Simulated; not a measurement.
# SrI3: a trial structure relaxed, part 3 of 3

Aim: relax SrI3 from this start, TiAl3 (D0_22) type (I4/mmm, No. 139), and see where it ends.

DFT PBE, scalar-relativistic, plane waves, PAW. Earlier steps stand in the parts before.

## (4) A further run, with the input changed

Contents of input.yaml:

```yaml
crystal:
  lattice:
    - [-2.486877631, 2.486877631, 6.1632771001]
    - [2.486877631, -2.486877631, 6.1632771001]
    - [2.486877631, 2.486877631, -6.1632771001]
  atoms:
    - { symbol: Sr, position: [0.0, 0.0, 0.0], spin: 2.0 }
    - { symbol: I, position: [0.5, 0.5, 0.0] }
    - { symbol: I, position: [0.25, 0.75, 0.5] }
    - { symbol: I, position: [0.75, 0.25, 0.5] }
basis:
  ecutwfc: 420
kpoints:
  mp_grid: { grid: [12, 12, 12] }
hamiltonian:
  xc: pbe
scf:
  occupations: { method: gaussian, width: 0.1 }
  max_iter: 75
output:
  forces: true
  eigenvalues: true
  stress: true
```

Started as:

```console
dft run input.yaml --threads 1 --pin off --max-ram 2560MiB --backend cpu --events-out ev --progress --plain --runs-dir out
```

What it wrote:

```text
Error: inconsistent input (magnetization.spin_polarized): false but per-atom `spin:`, `per_species`, `initial_magnetization`, `magnetic_field`, or `spin_locking` is set
```

Wall time 0.02 s (1 thread of Intel Xeon 6975P-C (Granite Rapids), shared host); peak memory 0.037 GiB.

## (5) Diagnosis

The program refused the input before any cycle. It says: «inconsistent input (magnetization.spin_polarized): false but per-atom `spin:`, `per_species`, `initial_magnetization`, `magnetic_field`, or `spin_locking` is set»

Starting moments are given, but spin polarisation is off.

Remedy: make the spin settings agree.

## (6) Results

This closing draws on all 3 parts. Changes of volume or cell count from the first structure of part 1.

Formation energies count from the elements, computed with the same settings in runs not shown here.

```
                          quantity                                                                       value
               cell (conventional)  a = 4.974 Å, b = 4.974 Å, c = 12.327 Å, α = 90.00°, β = 90.00°, γ = 90.00°
                       space group                                                            I4/mmm (No. 139)
                            volume                                                               38.12 Å³/atom
                   gap on the mesh                                                                none (metal)
formation energy from the elements                                                              -0.968 eV/atom
```

The space group stayed I4/mmm, and from the first guess the volume went from 40.19 to 38.12 Å³/atom. With -0.97 eV/atom it lies under the elements, which doesn't yet make it stable against other compounds of them. Spin-orbit coupling is left out for I. The final runs have no spin polarisation, so no magnetic state was tried and one may lie lower.
